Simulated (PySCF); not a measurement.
# CH2Se (methaneselone): levels of theory compared

Aim: a comparison of 6 runs (B3LYP/STO-3G, PBE/STO-3G, r2SCAN/STO-3G, MP2/STO-3G, CCSDT(Q)/STO-3G, CCSDT/STO-3G) of CH2Se (methaneselone). The job is set up through a Python script.

The results are computed with PySCF 2.14.0.

4 further runs of the same task are left out: 4 set aside as unsound or not needed.

## (1) The molecule

CH2Se: 4 atoms, total charge 0, spin state singlet. As SMILES, `C=[Se]`. One bond was lengthened or shortened from a relaxed shape.

Bond lengths: C1–Se2 2.089 Å, C1–H3 1.087 Å, C1–H4 1.087 Å. Angles: Se2–C1–H3 121.8°, Se2–C1–H4 121.8°, H3–C1–H4 116.4°.

## (2) A single-point energy at B3LYP/STO-3G (run 1)

calc.py

```python
from pyscf import gto, dft

mol = gto.M(
    atom='''
C       -0.432178      -0.091598      -0.227667
Se       1.384110       0.293380       0.729180
H       -0.889268      -1.077898      -0.213057
H       -0.970878       0.683612      -0.766897
''',
    max_memory=1860,
    basis='sto-3g',
    charge=0,
    verbose=3,
)

ks = dft.RKS(mol, xc='b3lyp')
ks.grids.level = 5
ks.conv_tol = 1e-10
ks.kernel()
if not ks.converged:
    ks = ks.newton().run(ks.mo_coeff, ks.mo_occ)

e_tot = ks.e_tot
print('Final energy', e_tot)
```

Run with:

```sh
$ OMP_NUM_THREADS=1 python calc.py
```

The program printed:

```text
converged SCF energy = -2413.58376013142
Final energy -2413.583760131422
```

Run time: 3.6 s. Hardware: 1 thread of Arm Neoverse V1, shared host; peak memory 0.22 GiB.

## (3) A single-point energy at PBE/STO-3G (run 2)

run.py

```python
from pyscf import gto, dft

molecule = gto.M(
    atom='C -0.432178 -0.091598 -0.227667; Se 1.384110 0.293380 0.729180; H -0.889268 -1.077898 -0.213057; H -0.970878 0.683612 -0.766897',
    spin=0,
    charge=0,
    max_memory=1860,
    verbose=4,
    basis='sto-3g',
)

myscf = dft.RKS(molecule)
myscf.xc = 'pbe'
myscf.grids.level = 5
myscf.conv_tol = 1e-10
myscf.kernel()
if not myscf.converged:
    myscf = myscf.newton().run(myscf.mo_coeff, myscf.mo_occ)

etot = myscf.e_tot
print('Final energy', etot)
```

Run with:

```sh
$ OMP_NUM_THREADS=1 python run.py
```

The program printed:

```text
PySCF version 2.14.0

[... 89 lines left out ...]
converged SCF energy = -2413.12785446025
Final energy -2413.1278544602533
```

Run time: 4.5 s. Hardware: 1 thread of Arm Neoverse V1, shared host; peak memory 0.22 GiB.

Runs 3 to 4 aren't shown in full; the table further down has their settings and results.

## (4) The energy at CCSDT(Q)/STO-3G (run 5)

job.py

```python
from pyscf import gto, cc

system = gto.M(
    atom=[
    ('C', (-0.432178, -0.091598, -0.227667)),
    ('Se', (1.384110, 0.293380, 0.729180)),
    ('H', (-0.889268, -1.077898, -0.213057)),
    ('H', (-0.970878, 0.683612, -0.766897)),
],
    basis='sto-3g',
    verbose=3,
    charge=0,
    max_memory=1860,
)

mf = system.RHF()
mf.conv_tol = 1e-10
mf.kernel()
if not mf.converged:
    mf = mf.newton().run(mf.mo_coeff, mf.mo_occ)

mycc = cc.CCSDT(mf, frozen=10)
mycc.kernel()
e_bracket, e_q = mycc.ccsdt_q()
e_tot = mycc.e_tot + e_q
print('E = %.10f Eh' % e_tot)
```

Run with:

```sh
$ OMP_NUM_THREADS=1 python job.py
```

The program printed:

```text
converged SCF energy = -2411.96824938113
_make_eris_incore_RCCSDT

WARN: A large `blksize` is being used, which may cause large memory consumption
      for storing contraction intermediates. If memory is sufficient, consider using
      `pyscf.cc.rccsdt_highm.RCCSDT` instead.

RCCSDT converged
E(RCCSDT) = -2412.137161433473   E_corr = -0.1689120523474643
E_corr(same-spin) = -0.0124461278335143
E_corr(oppo-spin) = -0.15646592451395
_make_eris_incore_RCCSDT
E = -2412.1385388992 Eh
```

It took 5.1 s on 1 thread of Arm Neoverse V1, shared host; peak memory 0.12 GiB.

## (5) A single-point energy at CCSDT/STO-3G (run 6)

mol.xyz

```xyz
4
CH2Se
C     -0.432178    -0.091598    -0.227667
Se     1.384110     0.293380     0.729180
H     -0.889268    -1.077898    -0.213057
H     -0.970878     0.683612    -0.766897
```

calc.py

```python
from pyscf import gto, scf, cc

system = gto.M(
    atom='mol.xyz',
    max_memory=1860,
    basis='sto-3g',
    verbose=4,
)

calc0 = scf.RHF(system)
calc0.conv_tol = 1e-10
calc0.kernel()
if not calc0.converged:
    calc0 = calc0.newton().run(calc0.mo_coeff, calc0.mo_occ)

mycc = cc.CCSDT(calc0, frozen=10)
mycc.kernel()
energy = mycc.e_tot
print('E = %.10f Eh' % energy)
```

Run with:

```sh
$ OMP_NUM_THREADS=1 python calc.py
```

The program printed:

```text
PySCF version 2.14.0

[... 58 lines left out ...]
converged SCF energy = -2411.96824938113
[... 16 lines left out ...]
WARN: A large `blksize` is being used, which may cause large memory consumption
[... 12 lines left out ...]
Init t2, MP2 energy = -2412.095846449115  E_corr(MP2) -0.127597067991
[... 16 lines left out ...]
RCCSDT converged
[... 3 lines left out ...]
E = -2412.1371614335 Eh
```

It took 1.8 s on 1 thread of Arm Neoverse V1, shared host; peak memory 0.11 GiB.

## (6) The series

```tsv
run	level	integration grid	frozen core orbitals	energy (Eh)	dipole moment (D) of the reference	HOMO energy (eV)	LUMO energy (eV)	wall time
1	B3LYP/STO-3G	5	–	-2413.583760	1.74	-3.29	-0.89	3.6 s
2	PBE/STO-3G	5	–	-2413.127854	1.65	-2.23	-1.59	4.5 s
3	r2SCAN/STO-3G	5	–	-2413.657778	1.83	-2.50	-1.64	6 s
4	MP2/STO-3G	–	10	-2412.095847	3.01	-6.05	3.29	0.74 s
5	CCSDT(Q)/STO-3G	–	10	-2412.138539	3.01	-6.05	3.29	5.1 s
6	CCSDT/STO-3G	–	10	-2412.137161	3.01	-6.05	3.29	1.8 s
```

## (7) What came out

| quantity | value |
| --- | --- |
| run 6: total energy | -2412.13716 Eh |
| run 6: dipole moment (Hartree–Fock density) | 3.01 D |
| run 6: HOMO energy (Hartree–Fock orbitals) | -6.05 eV |
| run 6: LUMO energy (Hartree–Fock orbitals) | 3.29 eV |
| run 6: HOMO–LUMO gap (Hartree–Fock orbitals) | 9.34 eV |
| run 6: correlation energy (10 core orbitals frozen) | -168.9 mEh |
| run 6: T1 diagnostic | 0.048 |

Over runs 1, 2, 3 the dipole moment (its size) runs from 1.65 D (PBE/STO-3G) to 1.83 D (r2SCAN/STO-3G). Over runs 1, 2, 3 the HOMO–LUMO gap runs from 0.63 eV (PBE/STO-3G) to 2.40 eV (B3LYP/STO-3G). Totals of different functionals can't be ranked against each other. In runs 1, 2, 3, 4, 5, 6 the basis is minimal, so the values are rough. All runs together took 22 s, the longest 6 s.
